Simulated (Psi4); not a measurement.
# Be2H2F2 ((HBe-mu-F)2): MN15/6-311+G(d,p) (sweep point 5)

Aim: the vertical ionisation energy of Be2H2F2 ((HBe-mu-F)2) at MN15/6-311+G** (sweep point 5), from 2 runs. 

The calculation is run with Psi4 1.11.

4 further runs of the same task are left out: 4 set aside as unsound or not needed.

**1. The structure to begin with**

The species is Be2H2F2 (6 atoms), meant as a singlet with charge 0. Geometry: a GFN2-xTB relaxation, a rough one for these elements and not checked as a minimum.

Bond lengths: Be1–F3 1.546 Å, F3–Be4 1.547 Å, Be1–F6 1.547 Å, Be4–F6 1.547 Å, Be1–H2 1.276 Å, Be4–H5 1.276 Å. Angles: Be1–F3–Be4 88.3°, F3–Be1–F6 91.7°, F3–Be4–F6 91.7°, Be1–F6–Be4 88.3°, H2–Be1–F3 134.1°, H2–Be1–F6 134.2°, F3–Be4–H5 134.1°, H5–Be4–F6 134.2°.

**2. The energy at MN15/6-311+G(d,p) (sweep point 5)**

Contents of job.py:

```python
import psi4

psi4.set_memory('1600 MB')
psi4.set_num_threads(1)
psi4.set_output_file('be2f2h2.out', False)

molecule = psi4.geometry("""
0 1
Be     0.765320     0.271580    -0.708070
H      1.671180     0.592080    -1.547800
F     -0.490990    -0.628020    -0.771430
Be    -0.764440    -0.272490     0.708840
H     -1.671850    -0.593170     1.546870
F      0.490770     0.630020     0.771600
symmetry c1
""")

psi4.set_options(dict(reference='rks', puream=True, scf_type='pk', dft_radial_points=75, dft_spherical_points=302))

e = psi4.energy("mn15/6-311+G**")
print('E =', round(e, 9))
```

Command:

```bash
python job.py
```

be2f2h2.out:

```text
[...]
  Running in c1 symmetry.
[...]
  Nuclear repulsion =   84.484928936008231
[...]
  Multiplicity = 1
[...]
  Nalpha       = 14
  Nbeta        = 14
[...]
    Number of basis functions: 100
[...]
   @RKS iter   1:  -230.31007071023819   -8.55938e-01   6.81428e-03 ADIIS/DIIS
[...]
   @RKS iter   8:  -230.45722386364821   -5.43892e-09   1.57467e-07 DIIS
[...]
    Orbital Energies [Eh]
    ---------------------
    Doubly Occupied:
       1A    -24.313887     2A    -24.313795     3A     -4.070567
       4A     -4.070427     5A     -1.299989     6A     -1.261317
       7A     -0.634881     8A     -0.604885     9A     -0.595333
      10A     -0.576190    11A     -0.532178    12A     -0.526411
      13A     -0.370560    14A     -0.358060
[...]
  @RKS Final Energy:  -230.45722386364821
   => Energetics <=
    Nuclear Repulsion Energy =             84.4849289360082309
    One-Electron Energy =                -486.4168052835134404
    Two-Electron Energy =                 187.2534224122171622
    DFT Exchange-Correlation Energy =     -15.7787699283601910
    Empirical Dispersion Energy =           0.0000000000000000
    VV10 Nonlocal Energy =                  0.0000000000000000
    Total Energy =                       -230.4572238636482098
[...]
 Multipole Moments:
 ------------------------------------------------------------------------------------
     Multipole            Electronic (a.u.)      Nuclear  (a.u.)        Total (a.u.)
 ------------------------------------------------------------------------------------
 L = 1.  Multiply by 2.5417464519 to convert [e a0] to [Debye]
 Dipole X            :          0.0025573           -0.0011602            0.0013972
 Dipole Y            :         -0.0011498           -0.0010866           -0.0022365
 Dipole Z            :          0.0030178           -0.0014625            0.0015553
 Magnitude           :                                                    0.0030615
[...]
```

On the terminal:

```text
E = -230.457223864
```

Wall time 19 s (1 thread of AMD EPYC 7R43 (Zen 3), shared host); peak memory 0.66 GiB.

**3. The doublet cation**

Contents of run.py:

```python
import psi4

psi4.set_memory(1600000000)
psi4.set_num_threads(1)
psi4.set_output_file('be2f2h2.out', False)

mol = psi4.geometry("""
1 2
Be     0.765320     0.271580    -0.708070
H      1.671180     0.592080    -1.547800
F     -0.490990    -0.628020    -0.771430
Be    -0.764440    -0.272490     0.708840
H     -1.671850    -0.593170     1.546870
F      0.490770     0.630020     0.771600
symmetry c1
""")

psi4.set_options({
    'basis': '6-311+G**',
    'reference': 'uks',
    'puream': True,
    'scf_type': 'pk',
    'dft_radial_points': 75,
    'dft_spherical_points': 302,
    'maxiter': 150,
})

energy_value, wavefunction = psi4.energy("mn15", return_wfn=True)
print(f'mn15 energy: {energy_value:.10f} Eh')
```

Command:

```bash
python run.py
```

be2f2h2.out:

```text
[...]
  Running in c1 symmetry.
[...]
  Nuclear repulsion =   84.484928936008231
[...]
  Multiplicity = 2
[...]
  Nalpha       = 14
  Nbeta        = 13
[...]
    Number of basis functions: 100
[...]
   @UKS iter   1:  -229.90477394804734   -4.50641e-01   6.48170e-03 ADIIS/DIIS
[...]
   @UKS iter   9:  -230.02443835101960   -6.84685e-09   5.04285e-07 DIIS
[...]
   @S^2 Observed:                7.568543874E-01
[...]
    Orbital Energies [Eh]
    ---------------------
    Alpha Occupied:
       1A    -24.539473     2A    -24.539329     3A     -4.345842
       4A     -4.345754     5A     -1.523452     6A     -1.483648
       7A     -0.853763     8A     -0.831885     9A     -0.821034
      10A     -0.794739    11A     -0.750153    12A     -0.743822
      13A     -0.675606    14A     -0.664297
    Alpha Virtual:
      15A     -0.201860    16A     -0.194122    17A     -0.154813
      18A     -0.141604    19A     -0.088146    20A     -0.074235
      21A     -0.068057    22A     -0.057603    23A     -0.050623
      24A     -0.043202    25A     -0.033222    26A     -0.021216
[...]
  @UKS Final Energy:  -230.02443835101960
   => Energetics <=
    Nuclear Repulsion Energy =             84.4849289360082309
    One-Electron Energy =                -479.7088914695571020
    Two-Electron Energy =                 180.7904801191503736
    DFT Exchange-Correlation Energy =     -15.5909559366211337
    Empirical Dispersion Energy =           0.0000000000000000
    VV10 Nonlocal Energy =                  0.0000000000000000
    Total Energy =                       -230.0244383510195973
[...]
 Multipole Moments:
 ------------------------------------------------------------------------------------
     Multipole            Electronic (a.u.)      Nuclear  (a.u.)        Total (a.u.)
 ------------------------------------------------------------------------------------
 L = 1.  Multiply by 2.5417464519 to convert [e a0] to [Debye]
 Dipole X            :          0.0034617           -0.0011602            0.0023015
 Dipole Y            :         -0.0028555           -0.0010866           -0.0039422
 Dipole Z            :          0.0018399           -0.0014625            0.0003774
 Magnitude           :                                                    0.0045804
[...]
```

On the terminal:

```text
mn15 energy: -230.0244383510 Eh
```

It took 33 s on 1 thread of AMD EPYC 7R43 (Zen 3), shared host; peak memory 0.65 GiB.

**4. What came out**

Level: MN15/6-311+G** (sweep point 5).

| quantity | value |
| --- | --- |
| singlet Be2H2F2: total energy | -230.45722 Eh |
| singlet Be2H2F2: dipole moment | 0.01 D |
| singlet Be2H2F2: HOMO energy | -9.74 eV |
| singlet Be2H2F2: LUMO energy | 0.10 eV |
| singlet Be2H2F2: HOMO–LUMO gap | 9.84 eV |
| doublet cation: total energy | -230.02444 Eh |
| doublet cation: HOMO energy (highest over α and β) | -15.75 eV |
| doublet cation: LUMO energy (lowest over α and β) | -13.82 eV |
| doublet cation: ⟨S²⟩ | 0.757 |
| vertical ionisation energy (to the doublet cation) | 11.777 eV |

Removing an electron at fixed nuclei costs 11.78 eV (1136 kJ/mol). −ε(HOMO) before ionisation, 9.74 eV, is 2.03 eV below this ionisation energy.
